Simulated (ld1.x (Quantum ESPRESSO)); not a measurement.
**An ultrasoft potential for Tb, from input to tests**

Do these settings give a usable potential? It is generated, then checked for transferability, scattering, ghosts and hardness.

Method: ld1.x (Quantum ESPRESSO) 7.5, LDA (PW92), scalar-relativistic.

### Step 1. Settings

Typed settings, in words:

| Quantity | Value |
| --- | --- |
| element | terbium (Tb, Z = 65) |
| type | ultrasoft |
| frozen core | [Kr] |
| valence charge | 29 |
| reference configuration | 4d10 4f8 5s2 5p6 5d0 6s0 6p0 (charge +3) |
| partial waves | 5s (bound): rcut 1.65, rcutus 1.85 bohr; 6s (bound, empty): rcut 1.65, rcutus 1.85 bohr; 5p (bound): rcut 2.40, rcutus 2.70 bohr; 6p (bound, empty): rcut 2.40, rcutus 2.70 bohr; 4d (bound): rc 0.85 bohr; 5d (bound, empty): rc 0.85 bohr; 4f (bound): rcut 1.05, rcutus 1.15 bohr; 4f channel at -1.7 Ry: rcut 1.05, rcutus 1.15 bohr |
| local potential | all-electron potential smoothed inside 0.70 bohr (lloc = -1) |
| core correction | Bessel-smoothed model core inside 0.45 bohr |
| augmentation charge | PSQ, radius 0.80 bohr |

The outer shells as boxes (Hund's rule for the drawing; the calculation is spin-unpolarised):

```
[Kr] core
4d [↑↓][↑↓][↑↓][↑↓][↑↓]
4f [↑↓][↑ ][↑ ][↑ ][↑ ][↑ ][↑ ]
5s [↑↓]
5p [↑↓][↑↓][↑↓]
5d [  ][  ][  ][  ][  ]
6s [  ]
6p [  ][  ][  ]
```

An earlier all-electron run gives the scale for the radii.

All-electron outer shells of the reference configuration (LDA (PW92), scalar-relativistic, ld1.x):

| shell | level (eV) | outermost node (bohr) | outermost maximum (bohr) |
| --- | --- | --- | --- |
| 4s | -409.43 | 0.28 | 0.50 |
| 4p | -312.40 | 0.28 | 0.53 |
| 4d | -179.18 | 0.26 | 0.55 |
| 5s | -76.76 | 0.64 | 1.16 |
| 5p | -52.98 | 0.69 | 1.32 |
| 4f | -34.56 | – | 0.55 |
| 5d | -24.98 | 0.77 | 1.78 |
| 6s | -22.80 | 1.53 | 2.79 |
| 6p | -17.13 | 1.78 | 3.32 |

### Step 2. Generating the potential

File Tb.in:

```
 &input
   title='Tb', zed=65., rel=1, dft='PW', iswitch=3,
   config='[Xe] 4f8 5d0 6s0 6p0',
   nld=4, rlderiv=2.95, eminld=-15.0, emaxld=5.0, deld=0.04
 /
 &inputp
   pseudotype=3, tm=.true., lloc=-1, rcloc=0.70,
   nlcc=.true., new_core_ps=.true., rcore=0.45,
   which_augfun='PSQ', rmatch_augfun=0.80,
   file_pseudopw='Tb.UPF', file_wfcaegen='ae.wfc', file_wfcncgen='nc.wfc', file_beta='beta', file_chi='chi', file_wfcusgen='us.wfc'
 /
8
5S  1  0   2.00   0.00  1.65  1.85  0.0
6S  2  0   0.00   0.00  1.65  1.85  0.0
5P  2  1   6.00   0.00  2.40  2.70  0.0
6P  3  1   0.00   0.00  2.40  2.70  0.0
4D  3  2  10.00   0.00  0.85  0.85  0.0
5D  4  2   0.00   0.00  0.85  0.85  0.0
4F  4  3   8.00   0.00  1.05  1.15  0.0
4F  4  3   0.00  -1.70  1.05  1.15  0.0
 &test
   configts(1)='4d10 4f8 5s2 5p6 5d0 6s0 6p0'
 /
```

Started as:

```console
$ ld1.x < Tb.in > Tb.out
```

The output, Tb.out (without the banner and most projector matrices):

```text
     Program LD1 v.7.5
     --------------------------- All-electron run ----------------------------

     Tb
     scalar relativistic calculation

     atomic number is 65.00
     dft =PW   lsd =0 sic =0 latt =0  beta=0.20 tr2=1.0E-14
     Exchange-correlation= PW
                           (   1   4   0   0   0   0   0)
     mesh =1263 r(mesh) =  99.54529 a.u. xmin = -7.00 dx = 0.01250
     1 Ry =  13.60569312 eV, c = 137.03599908

     n l     nl                  e(Ry)          e(Ha)          e(eV)
     1 0     1S 1( 2.00)     -3810.6000     -1905.3000    -51845.8540
     2 0     2S 1( 2.00)      -633.7535      -316.8768     -8622.6560
     2 1     2P 1( 6.00)      -563.6370      -281.8185     -7668.6727
     3 0     3S 1( 2.00)      -142.4273       -71.2137     -1937.8228
     3 1     3P 1( 6.00)      -120.8061       -60.4030     -1643.6504
     4 0     4S 1( 2.00)       -30.0926       -15.0463      -409.4308
     4 1     4P 1( 6.00)       -22.9610       -11.4805      -312.4010
     3 2     3D 1(10.00)       -92.5753       -46.2876     -1259.5508
     5 0     5S 1( 2.00)        -5.6415        -2.8208       -76.7569
     5 1     5P 1( 6.00)        -3.8940        -1.9470       -52.9806
     4 2     4D 1(10.00)       -13.1698        -6.5849      -179.1836
     4 3     4F 1( 8.00)        -2.5404        -1.2702       -34.5644
     5 2     5D 1( 0.00)        -1.8361        -0.9181       -24.9814
     6 0     6S 1( 0.00)        -1.6761        -0.8380       -22.8043
     6 1     6P 1( 0.00)        -1.2591        -0.6295       -17.1305

     final scf error:  8.2E-15 reached in  37 iterations

     Etot =  -23399.217683 Ry,  -11699.608842 Ha, -318362.575114 eV

     Ekin =   25181.167018 Ry,   12590.583509 Ha,  342607.230932 eV
     Encl =  -57056.427866 Ry,  -28528.213933 Ha, -776292.248234 eV
     Eh   =    8970.244975 Ry,    4485.122488 Ha,  122046.400370 eV
     Exc  =    -494.201811 Ry,    -247.100906 Ha,   -6723.958182 eV

     normalization and overlap integrals

     s(1S/1S) =  1.000000  <r> =   0.0215  <r2> =    0.0006  r(max) =   0.0136
     s(2S/2S) =  1.000000  <r> =   0.0916  <r2> =    0.0099  r(max) =   0.0772
     s(2P/2P) =  1.000000  <r> =   0.0809  <r2> =    0.0080  r(max) =   0.0632
     s(3S/3S) =  1.000000  <r> =   0.2396  <r2> =    0.0656  r(max) =   0.2205
     s(3P/3P) =  1.000000  <r> =   0.2383  <r2> =    0.0658  r(max) =   0.2150
     s(4S/4S) =  1.000000  <r> =   0.5412  <r2> =    0.3307  r(max) =   0.5031
     s(4P/4P) =  1.000000  <r> =   0.5731  <r2> =    0.3737  r(max) =   0.5289
     s(3D/3D) =  1.000000  <r> =   0.2166  <r2> =    0.0551  r(max) =   0.1761
     s(5S/5S) =  1.000000  <r> =   1.2972  <r2> =    1.8899  r(max) =   1.1625
     s(5P/5P) =  1.000000  <r> =   1.5025  <r2> =    2.5510  r(max) =   1.3173
     s(4D/4D) =  1.000000  <r> =   0.6218  <r2> =    0.4488  r(max) =   0.5491
     s(4F/4F) =  1.000000  <r> =   0.8268  <r2> =    0.8846  r(max) =   0.5491
     s(5D/5D) =  1.000000  <r> =   2.1234  <r2> =    5.1709  r(max) =   1.7782
     s(6S/6S) =  1.000000  <r> =   3.0316  <r2> =   10.2383  r(max) =   2.7888
     s(6P/6P) =  1.000000  <r> =   3.6021  <r2> =   14.5035  r(max) =   3.3222

     ------------------------ End of All-electron run ------------------------

     --------------------- Generating US pseudopotential ---------------------

      Generating local potential from pseudized AE potential:
      Matching radius rcloc =   0.7000

      Local pseudo, rcloc= 0.705 Estimated cut-off energy=    48.92 Ry

      Computing core charge for nlcc:

       r > 0.46 : true rho core
      Core charge pseudized with two Bessel functions
      Integrated core pseudo-charge :  13.45
      Wfc-us  5S rcutus= 1.869  Estimated cut-off energy=    15.35 Ry
      Wfc-us  6S rcutus= 1.869  Estimated cut-off energy=    30.23 Ry
      Wfc-us  5P rcutus= 2.720  Estimated cut-off energy=    11.94 Ry
      Wfc-us  6P rcutus= 2.720  Estimated cut-off energy=     9.25 Ry

      Wfc   4D  rcut= 0.840  Using Troullier-Martins method

      Wfc   5D  rcut= 0.840  Using Troullier-Martins method
      Wfc-us  4F rcutus= 1.163  Estimated cut-off energy=   117.18 Ry
      Wfc-us  4F rcutus= 1.163  Estimated cut-off energy=   126.02 Ry

     Q pseudized with Bessel functions
     Expected ecutrho=     930.0536 due to l1=  2   l2=  3

     ------------------- End of pseudopotential generation -------------------

     [... the all-electron block is printed once more ...]


     Computing logarithmic derivative in   2.95023

       Warning: n=4, l=2 expected 1 nodes, found 2
       Setting wfc to zero for this iteration
       (This warning will only be printed once per wavefunction)

       Zero norm: self consistency problem; state:  5 (l=  2, j=0.0)
     Computing logarithmic derivative in   2.95023
     Computing the partial wave expansion
     R is outside the sphere for l=    0 j= 0.00
     R is outside the sphere for l=    0 j= 0.00
     R is outside the sphere for l=    1 j= 0.00
     R is outside the sphere for l=    1 j= 0.00
     R is outside the sphere for l=    2 j= 0.00
     R is outside the sphere for l=    2 j= 0.00
     R is outside the sphere for l=    3 j= 0.00
     R is outside the sphere for l=    3 j= 0.00

     ---------------------- Testing the pseudopotential ----------------------

     Tb
     scalar relativistic calculation

     atomic number is 65.00   valence charge is 29.00
     dft =PW   lsd =0 sic =0 latt =0  beta=0.20 tr2=1.0E-14
     mesh =1263 r(mesh) =  99.54529 xmin = -7.00 dx = 0.01250

     n l     nl             e AE (Ry)        e PS (Ry)    De AE-PS (Ry)
     3 2     4D   1(10.00)      -13.16975      -13.16988        0.00013
     4 3     4F   1( 8.00)       -2.54044       -2.54039       -0.00004
     1 0     5S   1( 2.00)       -5.64153       -5.64154        0.00001
     2 1     5P   1( 6.00)       -3.89400       -3.89403        0.00003
     4 2     5D   1( 0.00)       -1.83610       -1.83610        0.00000
     2 0     6S   1( 0.00)       -1.67608       -1.67608       -0.00000
     3 1     6P   1( 0.00)       -1.25907       -1.25907       -0.00001

     eps = 5.1E-15  iter =  6

     Etot =  -23399.217683 Ry,  -11699.608842 Ha, -318362.575114 eV
     Etotps =  -894.604221 Ry,    -447.302110 Ha,  -12171.710494 eV

     Ekin =     384.992468 Ry,     192.496234 Ha,    5238.089368 eV
     Encl =   -2101.262552 Ry,   -1050.631276 Ha,  -28589.133452 eV
     Ehrt =     673.873266 Ry,     336.936633 Ha,    9168.512854 eV
     Ecxc =    -121.333543 Ry,     -60.666772 Ha,   -1650.826955 eV
     (Ecc =     -45.474943 Ry,     -22.737471 Ha,    -618.718118 eV)
     Epseu=     269.126141 Ry,     134.563071 Ha,    3661.647691 eV

     ---------------------- End of pseudopotential test ----------------------
```

It took 3.1 s on 1 thread of Neoverse-V1, shared host. This counts the later configuration tests of the new file too.

Partial waves on a coarse radial grid (AE all-electron, PS pseudo):

```csv
r (bohr),6p AE,6p PS
0.135,-0.1084,-0.0026
0.270,-0.0024,-0.0101
0.405,0.1970,-0.0213
0.540,0.1569,-0.0345
0.675,-0.0081,-0.0476
0.810,-0.1755,-0.0579
0.945,-0.2909,-0.0631
1.080,-0.3430,-0.0609
1.215,-0.3390,-0.0493
1.350,-0.2922,-0.0272
1.485,-0.2161,0.0061
1.620,-0.1223,0.0501
1.755,-0.0201,0.1038
1.890,0.0833,0.1651
2.025,0.1829,0.2317
2.160,0.2750,0.3005
2.295,0.3575,0.3684
2.430,0.4289,0.4322
2.565,0.4886,0.4891
2.700,0.5367,0.5367
2.835,0.5737,0.5737
2.970,0.6003,0.6003
3.105,0.6173,0.6173
3.240,0.6259,0.6259
3.375,0.6269,0.6269
3.510,0.6216,0.6216
```

### Step 3. Testing the new file in other configurations

File Tb.test.in:

```
 &input
   title='Tb', zed=65., rel=1, dft='PW', iswitch=2,
   config='[Xe] 4f8 5d0 6s0 6p0'
 /
 &test
   file_pseudo='Tb.UPF', nconf=10,
   configts(1)='4d10 4f8 5s2 5p6 5d0 6s0 6p0',
   configts(2)='4d10 4f9 5s2 5p6 5d0 6s2 6p0',
   configts(3)='4d10 4f9 5s2 5p6 5d0 6s1 6p0',
   configts(4)='4d10 4f9 5s2 5p6 5d0 6s0 6p0',
   configts(5)='4d10 4f9 5s2 5p6 5d0.5 6s1.5 6p0',
   configts(6)='4d10 4f9 5s2 5p6 5d0 6s0 6p2',
   configts(7)='4d10 4f9 5s2 5p6 5d1 6s0 6p0',
   configts(8)='4d10 4f8 5s2 5p6 5d1 6s1 6p0',
   configts(9)='4d10 4f8 5s2 5p6 5d0 6s0 6p0', lsdts(9)=1,
   configts(10)='4d10 4f9 5s2 5p6 5d0 6s2 6p0', lsdts(10)=1
 /
```

Started as:

```console
$ ld1.x < Tb.test.in > Tb.test.out
```

Tb.test.out, the pseudopotential blocks, each with the warnings that came before it:

```text
     Warning: n=4, l=2 expected 1 nodes, found 2
     ---------------------- Testing the pseudopotential ----------------------

     Tb
     scalar relativistic calculation

     atomic number is 65.00   valence charge is 29.00
     dft =PW   lsd =0 sic =0 latt =0  beta=0.20 tr2=1.0E-14
     mesh =1263 r(mesh) =  99.54529 xmin = -7.00 dx = 0.01250

     n l     nl             e AE (Ry)        e PS (Ry)    De AE-PS (Ry)
     3 2     4D   1(10.00)      -13.16975      -13.16988        0.00013
     4 3     4F   1( 8.00)       -2.54044       -2.54039       -0.00004
     1 0     5S   1( 2.00)       -5.64153       -5.64154        0.00001
     2 1     5P   1( 6.00)       -3.89400       -3.89403        0.00003
     4 2     5D   1( 0.00)       -1.83610       -1.83610        0.00000
     2 0     6S   1( 0.00)       -1.67608       -1.67608       -0.00000
     3 1     6P   1( 0.00)       -1.25907       -1.25907       -0.00001

     eps = 4.7E-15  iter =  6

     Etot =  -23399.217683 Ry,  -11699.608842 Ha, -318362.575114 eV
     Etotps =  -894.604221 Ry,    -447.302111 Ha,  -12171.710498 eV

     Ekin =     384.992468 Ry,     192.496234 Ha,    5238.089370 eV
     Encl =   -2101.262552 Ry,   -1050.631276 Ha,  -28589.133457 eV
     Ehrt =     673.873266 Ry,     336.936633 Ha,    9168.512855 eV
     Ecxc =    -121.333543 Ry,     -60.666772 Ha,   -1650.826955 eV
     (Ecc =     -45.474943 Ry,     -22.737471 Ha,    -618.718118 eV)
     Epseu=     269.126141 Ry,     134.563071 Ha,    3661.647689 eV

     ---------------------- End of pseudopotential test ----------------------

     ---------------------- Testing the pseudopotential ----------------------

     Tb
     [...]
     n l     nl             e AE (Ry)        e PS (Ry)    De AE-PS (Ry)
     3 2     4D   1(10.00)      -10.78807      -10.77018       -0.01790  !
     4 3     4F   1( 9.00)       -0.23803       -0.22829       -0.00973  !
     1 0     5S   1( 2.00)       -3.50048       -3.50082        0.00034
     2 1     5P   1( 6.00)       -1.83372       -1.82939       -0.00434
     4 2     5D   1( 0.00)       -0.10747       -0.10747        0.00000
     2 0     6S   1( 2.00)       -0.28310       -0.28360        0.00050
     3 1     6P   1( 0.00)       -0.08967       -0.09040        0.00073

     eps = 9.6E-15  iter = 18

     Etot =  -23402.431423 Ry,  -11701.215712 Ha, -318406.300275 eV
     Etotps =  -897.809911 Ry,    -448.904955 Ha,  -12215.326127 eV
     dEtot_ae =      -3.213740 Ry
     dEtot_ps =      -3.205690 Ry,   Delta E=      -0.008051 Ry

     [...]
     ---------------------- End of pseudopotential test ----------------------

     ---------------------- Testing the pseudopotential ----------------------

     Tb
     [...]
     n l     nl             e AE (Ry)        e PS (Ry)    De AE-PS (Ry)
     3 2     4D   1(10.00)      -11.26010      -11.24062       -0.01948  !
     4 3     4F   1( 9.00)       -0.71087       -0.70016       -0.01071  !
     1 0     5S   1( 2.00)       -3.97820       -3.97833        0.00014
     2 1     5P   1( 6.00)       -2.30971       -2.30511       -0.00460
     4 2     5D   1( 0.00)       -0.53031       -0.53031        0.00000
     2 0     6S   1( 1.00)       -0.66182       -0.66258        0.00077
     3 1     6P   1( 0.00)       -0.40709       -0.40848        0.00139

     eps = 8.5E-15  iter = 18

     Etot =  -23401.963134 Ry,  -11700.981567 Ha, -318399.928875 eV
     Etotps =  -897.340797 Ry,    -448.670398 Ha,  -12208.943508 eV
     dEtot_ae =      -2.745451 Ry
     dEtot_ps =      -2.736576 Ry,   Delta E=      -0.008875 Ry

     [...]
     ---------------------- End of pseudopotential test ----------------------

     ---------------------- Testing the pseudopotential ----------------------

     Tb
     [...]
     n l     nl             e AE (Ry)        e PS (Ry)    De AE-PS (Ry)
     3 2     4D   1(10.00)      -11.80755      -11.78570       -0.02185  !
     4 3     4F   1( 9.00)       -1.25888       -1.24672       -0.01217  !
     1 0     5S   1( 2.00)       -4.53293       -4.53274       -0.00018
     2 1     5P   1( 6.00)       -2.85997       -2.85495       -0.00502  !
     4 2     5D   1( 0.00)       -1.01132       -1.01132        0.00000
     2 0     6S   1( 0.00)       -1.05372       -1.05501        0.00129
     3 1     6P   1( 0.00)       -0.72856       -0.73088        0.00232

     eps = 5.9E-15  iter = 16

     Etot =  -23401.101271 Ry,  -11700.550635 Ha, -318388.202628 eV
     Etotps =  -896.477672 Ry,    -448.238836 Ha,  -12197.200092 eV
     dEtot_ae =      -1.883588 Ry
     dEtot_ps =      -1.873451 Ry,   Delta E=      -0.010137 Ry

     [...]
     ---------------------- End of pseudopotential test ----------------------

     BEWARE! Errors in PS-KS equations
     Warning: n=2, l=1 expected 0 nodes, found 1
     Warning: n=3, l=2 expected 0 nodes, found 1
     ---------------------- Testing the pseudopotential ----------------------

     Tb
     [...]
     n l     nl             e AE (Ry)        e PS (Ry)    De AE-PS (Ry)
     3 2     4D   1(10.00)      -10.75240      -10.99442        0.24201  !
     4 3     4F   1( 9.00)       -0.20159       -0.45325        0.25166  !
     1 0     5S   1( 2.00)       -3.46078       -3.72838        0.26761  !
     2 1     5P   1( 6.00)       -1.79642       -2.05635        0.25993  !
     4 2     5D   1( 0.50)       -0.08920       -0.08920        0.00000
     2 0     6S   1( 1.50)       -0.27198       -0.46713        0.19515  !
     3 1     6P   1( 0.00)       -0.08616       -0.04867       -0.03749  !

     eps = 5.2E-15  iter = 29

     Etot =  -23402.341755 Ry,  -11701.170877 Ha, -318405.080272 eV
     Etotps =  -897.667421 Ry,    -448.833711 Ha,  -12213.387460 eV
     dEtot_ae =      -3.124071 Ry
     dEtot_ps =      -3.063200 Ry,   Delta E=      -0.060871 Ry

     [...]
     ---------------------- End of pseudopotential test ----------------------
```


The tests as a table, with energies relative to 4d10 4f8 5s2 5p6 5d0 6s0 6p0.

```tsv
valence configuration	charge	ΔE all-electron (eV)	error AE − PS (meV)
4d10 4f9 5s2 5p6 5d0 6s2 6p0	0	-43.725	-110
4d10 4f9 5s2 5p6 5d0 6s1 6p0	+1	-37.354	-121
4d10 4f9 5s2 5p6 5d0 6s0 6p0	+2	-25.628	-138
```

### Step 4. Does it scatter like the atom?

Taken from the files of the generation run. The phase is arctan(r·u′/u) with u = r·R, unwrapped, with energies in Ry. A pole is an energy at which the radial function vanishes at the test radius. The pseudo phase is shifted by a multiple of π to meet the all-electron one at the reference energy. Levels narrower than the energy grid can be missing from the poles. Left out: s, where the overlap operator is not positive , so their phases aren't trusted. The last column is the largest difference on the grid between −1 and +1 Ry.

| channel | radius (bohr) | reference (Ry) | poles AE | poles PS | window around the reference with phases within 0.05 rad (Ry) | largest difference near zero (rad) |
| --- | --- | --- | --- | --- | --- | --- |
| p | 2.95 | -1.26 | -3.78, 1.79 | -3.78, 1.19 | below 1.0 | 0.042 |
| d | 2.95 | -1.84 | -1.32, 4.10 | -0.89 | not even at the reference energy | 0.653 |
| f | 2.95 | -2.54 | -2.54, 1.51 | -2.54, 1.51 | the whole range | 0.001 |

Phases (rad) along the scan:

```csv
E (Ry),d AE,d PS,f AE,f PS
-15.00,1.478,1.478,1.480,1.480
-14.04,1.474,1.474,1.477,1.477
-13.08,1.470,1.470,1.474,1.474
-12.12,1.466,1.466,1.469,1.469
-11.16,1.460,1.460,1.465,1.465
-10.20,1.454,1.454,1.459,1.459
-9.24,1.447,1.447,1.453,1.453
-8.28,1.438,1.438,1.446,1.446
-7.32,1.427,1.427,1.437,1.437
-6.36,1.412,1.412,1.425,1.425
-5.40,1.391,1.391,1.410,1.410
-4.44,1.359,1.359,1.389,1.389
-3.48,1.294,1.298,1.356,1.356
-2.52,1.039,1.098,-1.614,-1.613
-1.56,-1.447,-1.141,-1.933,-1.933
-0.60,-1.748,-1.637,-2.448,-2.448
0.36,-2.053,-1.813,-4.355,-4.356
1.32,-3.834,-2.295,-4.682,-4.683
2.28,-4.510,-4.182,-4.819,-4.819
3.24,-4.648,-4.547,-5.027,-5.029
4.20,-4.719,-4.652,-6.715,-6.728
```

### Step 5. Cutoff and ghost test in a Bessel basis

This step uses the generator's waves and projectors in a separate script. Basis: spherical Bessel functions vanishing at 20 bohr, q² up to the cutoff; potential fixed at the reference.

No cutoffs are read. The overlap operator is not positive in s (lowest eigenvalue -0.288), so the test is not defined there. Ghost test: ghost state, bound below the all-electron valence or empty levels of the same l: p at -206.8 eV (s not tested).

### Step 6. Outcome

| quantity | value |
| --- | --- |
| cutoffs | not determined |
| bound ghosts | p at -206.75 eV |
| largest test error (AE − PS) | -138 meV, for 4d10 4f9 5s2 5p6 5d0 6s0 6p0 (6 tests unsolved) |
| largest phase difference near zero energy, channels read | 0.653 rad |
| lowest eigenvalue of the overlap (Bessel basis) | -0.288 (s) |
| density cutoff estimated by the generator | 930 Ry |

What this shows: A bound ghost (p) makes it unfit for use: electrons can fall into a state that the atom doesn't have. The overlap operator is not positive definite in s, so a plane-wave run would break down once the basis is large enough. The worst unpolarised test, 4d10 4f9 5s2 5p6 5d0 6s0 6p0, is off by 138 meV on 25.6 eV; by total energies transferability rates as poor. The test run broke off, so later configurations gave nothing; the verdict rests on few tests. No cutoffs are read. Near zero energy the largest phase difference among the channels read is 0.65 rad, in the d channel. In the p channel the atom's pole at 1.79 Ry sits lower, at 1.19 Ry, in the pseudo curve. These are tests on the free atom; a crystal test is still owed.
